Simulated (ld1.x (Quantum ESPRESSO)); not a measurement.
# Bi: generating and testing a TM potential, part 2 of 2

Task: generate the file, and judge it by its errors in other configurations, its logarithmic derivatives, its ghosts and its cutoff.

ld1.x (Quantum ESPRESSO) 7.5; PBE, scalar-relativistic. The steps go on from the part before.

**3. Testing the new file in other configurations**

Contents of Bi.test.in:

```
 &input
   title='Bi', zed=83., rel=1, dft='PBE', iswitch=2,
   config='[Xe] 4f14 5d10 5f-2 6s2 6p3'
 /
 &test
   file_pseudo='Bi.UPF', nconf=8,
   configts(1)='5d10 6s2 6p3',
   configts(2)='5d10 6s2 6p2',
   configts(3)='5d10 6s2 6p1',
   configts(4)='5d10 6s2 6p0',
   configts(5)='5d10 6s1 6p4',
   configts(6)='5d10 6s2 6p3.3',
   configts(7)='5d9 6s2 6p3',
   configts(8)='5d10 6s1 6p3'
 /
```

The run is started by

```
$ ld1.x < Bi.test.in > Bi.test.out
```

Bi.test.out, the pseudopotential blocks:

```text
     ---------------------- Testing the pseudopotential ----------------------

     Bi
     scalar relativistic calculation

     atomic number is 83.00   valence charge is 15.00
     dft =PBE   lsd =0 sic =0 latt =0  beta=0.20 tr2=1.0E-14
     mesh =1283 r(mesh) = 100.09897 xmin = -7.00 dx = 0.01250

     n l     nl             e AE (Ry)        e PS (Ry)    De AE-PS (Ry)
     3 2     5D   1(10.00)       -1.99050       -1.99052        0.00002
     1 0     6S   1( 2.00)       -1.06401       -1.06401       -0.00001
     2 1     6P   1( 3.00)       -0.33594       -0.33593       -0.00001

     eps = 3.0E-15  iter = 19

     Etot =  -43061.551493 Ry,  -21530.775746 Ha, -585882.255013 eV
     Etotps =  -202.120993 Ry,    -101.060497 Ha,   -2749.996208 eV

     Ekin =      80.272155 Ry,      40.136077 Ha,    1092.158306 eV
     Encl =    -221.431799 Ry,    -110.715899 Ha,   -3012.733103 eV
     Ehrt =     123.189756 Ry,      61.594878 Ha,    1676.082011 eV
     Ecxc =     -81.864032 Ry,     -40.932016 Ha,   -1113.816903 eV
     (Ecc =     -58.818015 Ry,     -29.409007 Ha,    -800.259861 eV)
     Epseu=    -102.287072 Ry,     -51.143536 Ha,   -1391.686518 eV

     ---------------------- End of pseudopotential test ----------------------

     ---------------------- Testing the pseudopotential ----------------------

     Bi
     scalar relativistic calculation

     atomic number is 83.00   valence charge is 15.00
     dft =PBE   lsd =0 sic =0 latt =0  beta=0.20 tr2=1.0E-14
     mesh =1283 r(mesh) = 100.09897 xmin = -7.00 dx = 0.01250

     n l     nl             e AE (Ry)        e PS (Ry)    De AE-PS (Ry)
     3 2     5D   1(10.00)       -2.58649       -2.58421       -0.00228
     1 0     6S   1( 2.00)       -1.62502       -1.62449       -0.00053
     2 1     6P   1( 2.00)       -0.84073       -0.84049       -0.00024

     eps = 6.6E-15  iter = 25

     Etot =  -43060.969920 Ry,  -21530.484960 Ha, -585874.342311 eV
     Etotps =  -201.539272 Ry,    -100.769636 Ha,   -2742.081486 eV
     dEtot_ae =       0.581573 Ry
     dEtot_ps =       0.581721 Ry,   Delta E=      -0.000148 Ry

     Ekin =      80.062012 Ry,      40.031006 Ha,    1089.299163 eV
     Encl =    -212.380154 Ry,    -106.190077 Ha,   -2889.579195 eV
     Ehrt =     114.735467 Ry,      57.367733 Ha,    1561.055553 eV
     Ecxc =     -81.425585 Ry,     -40.712792 Ha,   -1107.851519 eV
     (Ecc =     -58.818015 Ry,     -29.409007 Ha,    -800.259861 eV)
     Epseu=    -102.531012 Ry,     -51.265506 Ha,   -1395.005489 eV

     ---------------------- End of pseudopotential test ----------------------

     ---------------------- Testing the pseudopotential ----------------------

     Bi
     scalar relativistic calculation

     atomic number is 83.00   valence charge is 15.00
     dft =PBE   lsd =0 sic =0 latt =0  beta=0.20 tr2=1.0E-14
     mesh =1283 r(mesh) = 100.09897 xmin = -7.00 dx = 0.01250

     n l     nl             e AE (Ry)        e PS (Ry)    De AE-PS (Ry)
     3 2     5D   1(10.00)       -3.27313       -3.26811       -0.00502  !
     1 0     6S   1( 2.00)       -2.25679       -2.25583       -0.00096
     2 1     6P   1( 1.00)       -1.41074       -1.41043       -0.00032

     eps = 7.2E-15  iter = 20

     Etot =  -43059.849300 Ry,  -21529.924650 Ha, -585859.095501 eV
     Etotps =  -200.418427 Ry,    -100.209213 Ha,   -2726.831611 eV
     dEtot_ae =       1.702193 Ry
     dEtot_ps =       1.702567 Ry,   Delta E=      -0.000374 Ry

     Ekin =      79.760586 Ry,      39.880293 Ha,    1085.198059 eV
     Encl =    -201.877247 Ry,    -100.938624 Ha,   -2746.679878 eV
     Ehrt =     105.620719 Ry,      52.810359 Ha,    1437.043089 eV
     Ecxc =     -80.918179 Ry,     -40.459090 Ha,   -1100.947912 eV
     (Ecc =     -58.818015 Ry,     -29.409007 Ha,    -800.259861 eV)
     Epseu=    -103.004305 Ry,     -51.502153 Ha,   -1401.444970 eV

     ---------------------- End of pseudopotential test ----------------------

     ---------------------- Testing the pseudopotential ----------------------

     Bi
     scalar relativistic calculation

     atomic number is 83.00   valence charge is 15.00
     dft =PBE   lsd =0 sic =0 latt =0  beta=0.20 tr2=1.0E-14
     mesh =1283 r(mesh) = 100.09897 xmin = -7.00 dx = 0.01250

     n l     nl             e AE (Ry)        e PS (Ry)    De AE-PS (Ry)
     3 2     5D   1(10.00)       -4.02884       -4.02182       -0.00701  !
     1 0     6S   1( 2.00)       -2.93979       -2.93927       -0.00052
     2 1     6P   1( 0.00)       -2.02934       -2.02981        0.00047

     eps = 1.8E-15  iter = 14

     Etot =  -43058.133641 Ry,  -21529.066820 Ha, -585835.752762 eV
     Etotps =  -198.701962 Ry,     -99.350981 Ha,   -2703.477921 eV
     dEtot_ae =       3.417852 Ry
     dEtot_ps =       3.419031 Ry,   Delta E=      -0.001179 Ry

     Ekin =      79.386882 Ry,      39.693441 Ha,    1080.113555 eV
     Encl =    -190.237971 Ry,     -95.118985 Ha,   -2588.319448 eV
     Ehrt =      96.240646 Ry,      48.120323 Ha,    1309.420689 eV
     Ecxc =     -80.369131 Ry,     -40.184565 Ha,   -1093.477732 eV
     (Ecc =     -58.818015 Ry,     -29.409007 Ha,    -800.259861 eV)
     Epseu=    -103.722388 Ry,     -51.861194 Ha,   -1411.214986 eV

     ---------------------- End of pseudopotential test ----------------------

     ---------------------- Testing the pseudopotential ----------------------

     Bi
     scalar relativistic calculation

     atomic number is 83.00   valence charge is 15.00
     dft =PBE   lsd =0 sic =0 latt =0  beta=0.20 tr2=1.0E-14
     mesh =1283 r(mesh) = 100.09897 xmin = -7.00 dx = 0.01250

     n l     nl             e AE (Ry)        e PS (Ry)    De AE-PS (Ry)
     3 2     5D   1(10.00)       -2.10951       -2.10907       -0.00043
     1 0     6S   1( 1.00)       -1.13925       -1.13912       -0.00014
     2 1     6P   1( 4.00)       -0.38533       -0.38506       -0.00026

     eps = 3.0E-15  iter = 15

     Etot =  -43060.810449 Ry,  -21530.405225 Ha, -585872.172598 eV
     Etotps =  -201.379730 Ry,    -100.689865 Ha,   -2739.910808 eV
     dEtot_ae =       0.741044 Ry
     dEtot_ps =       0.741263 Ry,   Delta E=      -0.000219 Ry

     Ekin =      81.029918 Ry,      40.514959 Ha,    1102.468202 eV
     Encl =    -219.455793 Ry,    -109.727896 Ha,   -2985.848173 eV
     Ehrt =     121.670634 Ry,      60.835317 Ha,    1655.413302 eV
     Ecxc =     -81.709887 Ry,     -40.854943 Ha,   -1111.719646 eV
     (Ecc =     -58.818015 Ry,     -29.409007 Ha,    -800.259861 eV)
     Epseu=    -102.914602 Ry,     -51.457301 Ha,   -1400.224493 eV

     ---------------------- End of pseudopotential test ----------------------

     ---------------------- Testing the pseudopotential ----------------------

     Bi
     scalar relativistic calculation

     atomic number is 83.00   valence charge is 15.00
     dft =PBE   lsd =0 sic =0 latt =0  beta=0.20 tr2=1.0E-14
     mesh =1283 r(mesh) = 100.09897 xmin = -7.00 dx = 0.01250

     n l     nl             e AE (Ry)        e PS (Ry)    De AE-PS (Ry)
     3 2     5D   1(10.00)       -1.83530       -1.83579        0.00049
     1 0     6S   1( 2.00)       -0.91510       -0.91521        0.00010
     2 1     6P   1( 3.30)       -0.20185       -0.20188        0.00003

     eps = 9.4E-15  iter = 18

     Etot =  -43061.631878 Ry,  -21530.815939 Ha, -585883.348711 eV
     Etotps =  -202.201422 Ry,    -101.100711 Ha,   -2751.090499 eV
     dEtot_ae =      -0.080385 Ry
     dEtot_ps =      -0.080429 Ry,   Delta E=       0.000044 Ry

     Ekin =      80.312838 Ry,      40.156419 Ha,    1092.711823 eV
     Encl =    -223.777005 Ry,    -111.888503 Ha,   -3044.641262 eV
     Ehrt =     125.492333 Ry,      62.746167 Ha,    1707.410178 eV
     Ecxc =     -81.975274 Ry,     -40.987637 Ha,   -1115.330422 eV
     (Ecc =     -58.818015 Ry,     -29.409007 Ha,    -800.259861 eV)
     Epseu=    -102.254314 Ry,     -51.127157 Ha,   -1391.240816 eV

     ---------------------- End of pseudopotential test ----------------------

     ---------------------- Testing the pseudopotential ----------------------

     Bi
     scalar relativistic calculation

     atomic number is 83.00   valence charge is 15.00
     dft =PBE   lsd =0 sic =0 latt =0  beta=0.20 tr2=1.0E-14
     mesh =1283 r(mesh) = 100.09897 xmin = -7.00 dx = 0.01250

     n l     nl             e AE (Ry)        e PS (Ry)    De AE-PS (Ry)
     3 2     5D   1( 9.00)       -2.93266       -2.93824        0.00557  !
     1 0     6S   1( 2.00)       -1.79075       -1.78766       -0.00309
     2 1     6P   1( 3.00)       -0.94225       -0.93926       -0.00299

     eps = 4.2E-15  iter = 19

     Etot =  -43059.102369 Ry,  -21529.551184 Ha, -585848.932980 eV
     Etotps =  -199.667389 Ry,     -99.833694 Ha,   -2716.613218 eV
     dEtot_ae =       2.449124 Ry
     dEtot_ps =       2.453605 Ry,   Delta E=      -0.004480 Ry

     Ekin =      75.830871 Ry,      37.915435 Ha,    1031.731557 eV
     Encl =    -210.267861 Ry,    -105.133931 Ha,   -2860.839994 eV
     Ehrt =     110.716684 Ry,      55.358342 Ha,    1506.377223 eV
     Ecxc =     -80.670812 Ry,     -40.335406 Ha,   -1097.582312 eV
     (Ecc =     -58.818015 Ry,     -29.409007 Ha,    -800.259861 eV)
     Epseu=     -95.276270 Ry,     -47.638135 Ha,   -1296.299693 eV

     ---------------------- End of pseudopotential test ----------------------

     ---------------------- Testing the pseudopotential ----------------------

     Bi
     scalar relativistic calculation

     atomic number is 83.00   valence charge is 15.00
     dft =PBE   lsd =0 sic =0 latt =0  beta=0.20 tr2=1.0E-14
     mesh =1283 r(mesh) = 100.09897 xmin = -7.00 dx = 0.01250

     n l     nl             e AE (Ry)        e PS (Ry)    De AE-PS (Ry)
     3 2     5D   1(10.00)       -2.70890       -2.70615       -0.00275
     1 0     6S   1( 1.00)       -1.70451       -1.70377       -0.00074
     2 1     6P   1( 3.00)       -0.89849       -0.89792       -0.00057

     eps = 8.6E-15  iter = 17

     Etot =  -43060.174780 Ry,  -21530.087390 Ha, -585863.523873 eV
     Etotps =  -200.744208 Ry,    -100.372104 Ha,   -2731.264091 eV
     dEtot_ae =       1.376713 Ry
     dEtot_ps =       1.376785 Ry,   Delta E=      -0.000072 Ry

     Ekin =      80.838227 Ry,      40.419114 Ha,    1099.860116 eV
     Encl =    -210.364154 Ry,    -105.182077 Ha,   -2862.150129 eV
     Ehrt =     113.200244 Ry,      56.600122 Ha,    1540.167786 eV
     Ecxc =     -81.254746 Ry,     -40.627373 Ha,   -1105.527141 eV
     (Ecc =     -58.818015 Ry,     -29.409007 Ha,    -800.259861 eV)
     Epseu=    -103.163779 Ry,     -51.581890 Ha,   -1403.614722 eV

     ---------------------- End of pseudopotential test ----------------------
```

The tests as a table, with energies relative to 5d10 6s2 6p3.

```tsv
valence configuration	charge	ΔE all-electron (eV)	error AE − PS (meV)
5d10 6s2 6p2	+1	7.913	-2.0
5d10 6s2 6p1	+2	23.160	-5.1
5d10 6s2 6p0	+3	46.502	-16
5d10 6s1 6p4	0	10.082	-3.0
5d10 6s2 6p3.3	-0.3	-1.094	+0.6
5d9 6s2 6p3	+1	33.322	-61
5d10 6s1 6p3	+1	18.731	-1.0
```

**4. Does it scatter like the atom?**

Taken from the files of the generation run. The phase is arctan(r·u′/u) with u = r·R, unwrapped, with energies in Ry. A pole is an energy at which the radial function vanishes at the test radius. The pseudo phase is shifted by a multiple of π to meet the all-electron one at the reference energy. Levels narrower than the energy grid can be missing from the poles. The last column is the largest difference on the grid between −1 and +1 Ry.

| channel | radius (bohr) | reference (Ry) | poles AE | poles PS | window around the reference with phases within 0.05 rad (Ry) | largest difference near zero (rad) |
| --- | --- | --- | --- | --- | --- | --- |
| s | 1.89 | -1.06 | 4.39 | 2.07 | below 0.7 | 0.055 |
| p | 1.89 | -0.34 | none | none | below 0.9 | 0.043 |
| d | 1.89 | -1.99 | -1.11 | -1.08 | below 2.0 | 0.023 |
| f | 1.89 | 0.35 | none | none | the whole range | 0.000 |

Phases (rad) along the scan:

| E (Ry) | s AE | s PS | d AE | d PS |
| --- | --- | --- | --- | --- |
| -4.00 | 1.179 | 1.165 | 1.187 | 1.194 |
| -3.52 | 1.127 | 1.113 | 1.097 | 1.107 |
| -3.04 | 1.055 | 1.041 | 0.894 | 0.908 |
| -2.56 | 0.949 | 0.934 | 0.183 | 0.203 |
| -2.08 | 0.779 | 0.767 | -1.050 | -1.049 |
| -1.60 | 0.493 | 0.487 | -1.431 | -1.428 |
| -1.12 | 0.033 | 0.033 | -1.569 | -1.564 |
| -0.64 | -0.497 | -0.504 | -1.645 | -1.636 |
| -0.16 | -0.880 | -0.903 | -1.697 | -1.684 |
| 0.32 | -1.107 | -1.146 | -1.739 | -1.722 |
| 0.80 | -1.246 | -1.300 | -1.778 | -1.755 |
| 1.28 | -1.336 | -1.411 | -1.818 | -1.787 |
| 1.76 | -1.399 | -1.507 | -1.863 | -1.819 |
| 2.24 | -1.447 | -1.612 | -1.916 | -1.855 |
| 2.72 | -1.484 | -1.793 | -1.984 | -1.896 |
| 3.20 | -1.514 | -2.507 | -2.078 | -1.945 |
| 3.68 | -1.539 | -4.088 | -2.218 | -2.008 |
| 4.16 | -1.561 | -4.408 | -2.441 | -2.090 |
| 4.64 | -1.581 | -4.517 | -2.810 | -2.205 |

**5. Cutoff and ghost test in a Bessel basis**

A separate test, outside the generator: the pseudo-atom's Hamiltonian at the reference potential is diagonalised in spherical Bessel functions j_l(qr) that vanish at 20 bohr, with q² up to the cutoff.

All-electron valence levels (Ry): 6p -0.3359, 5d -1.9905, 6s -1.0640. The lowest levels of each channel (Ry) by cutoff; the last column sums, over occupied levels, occupation times the distance from the level at 400 Ry. A positive value at high cutoff is not a bound level.

| cutoff (Ry) | p #1 | p #2 | d #1 | f #1 | s #1 | Σ f·Δε (mRy) |
| --- | --- | --- | --- | --- | --- | --- |
| 8 | -7.1150 | -0.0303 | -0.1568 | 0.1073 | -0.9580 | 19466.0 |
| 12 | -43.1519 | -0.0917 | -0.4435 | 0.1073 | -0.9651 | 16400.4 |
| 21 | -233.0873 | -0.2483 | -1.2671 | 0.1073 | -1.0157 | 7593.6 |
| 30 | -332.9735 | -0.3169 | -1.7535 | 0.1073 | -1.0517 | 2451.8 |
| 45 | -341.1584 | -0.3345 | -1.9768 | 0.1073 | -1.0572 | 155.1 |
| 55 | -342.0397 | -0.3347 | -1.9895 | 0.1073 | -1.0610 | 19.6 |
| 70 | -345.2358 | -0.3349 | -1.9903 | 0.1073 | -1.0624 | 8.5 |
| 80 | -353.0959 | -0.3353 | -1.9903 | 0.1073 | -1.0625 | 6.8 |
| 100 | -358.3907 | -0.3357 | -1.9905 | 0.1073 | -1.0634 | 2.2 |
| 140 | -363.8848 | -0.3359 | -1.9905 | 0.1073 | -1.0638 | 0.6 |
| 180 | -365.0222 | -0.3359 | -1.9905 | 0.1073 | -1.0639 | 0.2 |
| 400 | -366.3591 | -0.3359 | -1.9905 | 0.1073 | -1.0640 | 0.0 |

The sum stays within 10 mRy from 70 Ry and within 1 mRy from 140 Ry. The sum leaves out empty levels, which can need more. Ghost test: ghost state, bound below the all-electron valence or empty levels of the same l: p at -4984.6 eV.

**6. Summary of results**

This closing draws on all 2 parts.

| quantity | value |
| --- | --- |
| cutoffs for 10 and 1 mRy, occupied levels | 70 Ry and 140 Ry |
| bound ghosts | p at -4984.57 eV |
| largest test error (AE − PS) | -61 meV, for 5d9 6s2 6p3 |
| largest phase difference near zero energy, channels read | 0.055 rad |

It has a bound ghost (p), a state that the atom doesn't have, and that rules the file out. By total energies transferability is fair: the largest error is 61 meV on 33.3 eV, for 5d9 6s2 6p3. It counts as of middling hardness, with 70 Ry needed at the looser tolerance. Near zero energy the largest phase difference among the channels read is 0.05 rad, in the s channel. These are tests on the free atom; a crystal test is still owed.

The calculation behind this needed 1.9 s of wall time on one thread (processor not recorded).
